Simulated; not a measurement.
# Cs3Ti: one candidate structure, part 3 of 3

Aim: relax Cs3Ti from this start, ReO3 type (Pm-3m, No. 221), and see where it ends.

DFT PBE, scalar-relativistic, plane waves, PAW.

### Step 4. Variant: hubbard.sites [{species: Ti, l: d, u_eff: 5.0}], hubbard.double_counting fll, scf.algorithm density_mixing, accuracy medium, ecutwfc left out

input.yaml reads:

```yaml
crystal:
  lattice:
    - [7.7135697039, 0.0, 0.0]
    - [0.0, 7.7135697039, 0.0]
    - [0.0, 0.0, 7.7135697039]
  atoms:
    - { symbol: Cs, position: [0.5, 0.0, 0.0] }
    - { symbol: Cs, position: [0.0, 0.5, 0.0] }
    - { symbol: Cs, position: [0.0, 0.0, 0.5] }
    - { symbol: Ti, position: [0.0, 0.0, 0.0] }
kpoints:
  mp_grid: { grid: [8, 8, 8] }
hamiltonian:
  xc: pbe
  hubbard: { sites: [{ species: Ti, l: d, u_eff: 5.0 }], double_counting: fll }
scf:
  occupations: { method: gaussian, width: 0.1 }
  algorithm: density_mixing
output:
  forces: true
  eigenvalues: true
  stress: true
accuracy: medium
```

Started as:

```sh
$ dft run input.yaml --threads 1 --pin off --max-ram 2560MiB --backend cpu --events-out ev --progress --plain --runs-dir out
```

Output, shortened:

```text
Warning: RAYON_NUM_THREADS=1 ignored (pool sized by the plan → 1); use --threads N
Cs: projections on atomic orbitals take those of the free atom [Kr 4d10] 5s2 5p6 6s1, of charge +0.00 (hamiltonian.pseudopotentials.projection_atoms); the dataset's partial waves leave at most 8.5e-6 of an orbital's norm unspanned inside its sphere
[...]
  atom   2  Cs    -0.00000000    -0.00000000    -0.00000000
  atom   3  Cs     0.00000000    -0.00000000     0.00000000
  atom   4  Ti     0.00000000    -0.00000000    -0.00000000
[...]
--- Stress (GPa, compression-positive) ---
        0.356078       0.000000       0.000000
       -0.000000       0.356078      -0.000000
        0.000000       0.000000       0.356078
  P = ⅓ Tr σ = 0.3561 GPa (3.561 kbar)
--- Band table (eV; the first three rows and the last of 35) ---
[... band rows left out ...]
[...]
Occupation matrices written to <dir>
```

Wall time 2 min (1 thread of Arm Neoverse N1, shared host); peak memory 0.91 GiB.

| run | ending | energy change | pressure (GPa) | gap (eV) | force (eV/Å) | cycles | time |
| --- | --- | --- | --- | --- | --- | --- | --- |
| step 3 | converged | 0 | 0.0 | 0.00 | 0.00 | - | 10 min |
| variant | converged | +617.1 meV/atom (U changed: no physical gain or loss) | 0.4 | 0.00 | 0.00 | 22 | 2 min |

Changing the Hubbard U, solver and accuracy level moves the energy by +617.1 meV/atom, and the pressure goes from 0.0 to 0.4 GPa. The U term adds an energy of its own, so the shift says nothing about which run is better.

### Step 5. Relaxation repeated

input.yaml reads:

```yaml
crystal:
  lattice:
    - [7.7135697039, 0.0, 0.0]
    - [0.0, 7.7135697039, 0.0]
    - [0.0, 0.0, 7.7135697039]
  atoms:
    - { symbol: Cs, position: [0.5, 0.0, 0.0] }
    - { symbol: Cs, position: [0.0, 0.5, 0.0] }
    - { symbol: Cs, position: [0.0, 0.0, 0.5] }
    - { symbol: Ti, position: [0.0, 0.0, 0.0] }
basis:
  ecutwfc: 420
kpoints:
  mp_grid: { grid: [6, 6, 6] }
hamiltonian:
  xc: pbe
scf:
  occupations: { method: gaussian, width: 0.1 }
output:
  forces: true
  stress: true
  eigenvalues: true
relax:
  adjacent_minimum: "off"
  f_tol: 0.01
  max_steps: 80
  cell: { stress_tol: 0.05 }
```

Started as:

```sh
$ dft run input.yaml --threads 1 --pin off --max-ram 2560MiB --backend cpu --events-out ev --progress --plain --runs-dir out
```

Output, shortened:

```text
Warning: RAYON_NUM_THREADS=1 ignored (pool sized by the plan → 1); use --threads N
[...]
[... 4 set-up lines as earlier in the session ...]
[...]
Crystal: 4 atoms, lattice volume = 458.951 Å³
[...]
--- Relaxed structure (1 steps of the walk, 1 accepted, 1 SCFs on fresh bases) ---
  F+E_penalty+E_count = -19506.83060359 eV   max|allowed force component| = 1.256e-29 eV/Å   (the final SCF, on the basis selected at the relaxed cell)
  cell:  # Å, volume = 458.9509 Å³
    - [7.7135697039, 0.0, 0.0]
    - [0.0, 7.7135697039, 0.0]
    - [0.0, 0.0, 7.7135697039]
  atoms:
    - { symbol: Cs, position: [0.5, 0.0, 0.0] }
    - { symbol: Cs, position: [0.0, 0.5, 0.0] }
    - { symbol: Cs, position: [0.0, 0.0, 0.5] }
    - { symbol: Ti, position: [0.0, 0.0, 0.0] }
```

It took 75 s on 1 thread of Arm Neoverse N1, shared host; peak memory 0.64 GiB.

The steps of the relaxation:

```
step  energy from step 1 (eV/cell)  largest force component (eV/Å)  pressure (GPa)  volume (Å³)
   1                        0.0000                          0.0000            0.00       458.95
   2                        0.0000                          0.0000            0.00       458.95
```

Step 1 is the start. Step 2 repeats the geometry before it on a plane-wave basis chosen anew for that cell, so its energy need not be comparable with the rows above.

|  | before | after | change |
| --- | --- | --- | --- |
| a (Å) | 7.714 | 7.714 | 0.0 % |
| b (Å) | 7.714 | 7.714 | 0.0 % |
| c (Å) | 7.714 | 7.714 | 0.0 % |
| volume (Å³/atom) | 114.74 | 114.74 | 0.0 % |
| shortest distance (Å) | 3.857 | 3.857 | 0.0 % |
| space group (0.01 Å) | Pm-3m | Pm-3m | same |

The run keeps the 48 symmetry operations of the start, so it could not have lowered the symmetry.

### Step 6. Results

This closing draws on all 3 parts. Changes of volume or cell count from the first structure of part 1.

Formation energies count from the elements, computed with the same settings in runs not shown here.

```
                          quantity                                                                      value
                              cell  a = 7.714 Å, b = 7.714 Å, c = 7.714 Å, α = 90.00°, β = 90.00°, γ = 90.00°
                       space group                                                            Pm-3m (No. 221)
                            volume                                                             114.74 Å³/atom
                   gap on the mesh                                                               none (metal)
formation energy from the elements                                                             +1.308 eV/atom
```

In words: The space group stayed Pm-3m, and from the first guess the volume went from 47.66 to 114.74 Å³/atom. The formation energy of +1.31 eV/atom is positive, so the elements lie lower than this structure; another structure of the compound can lie lower.
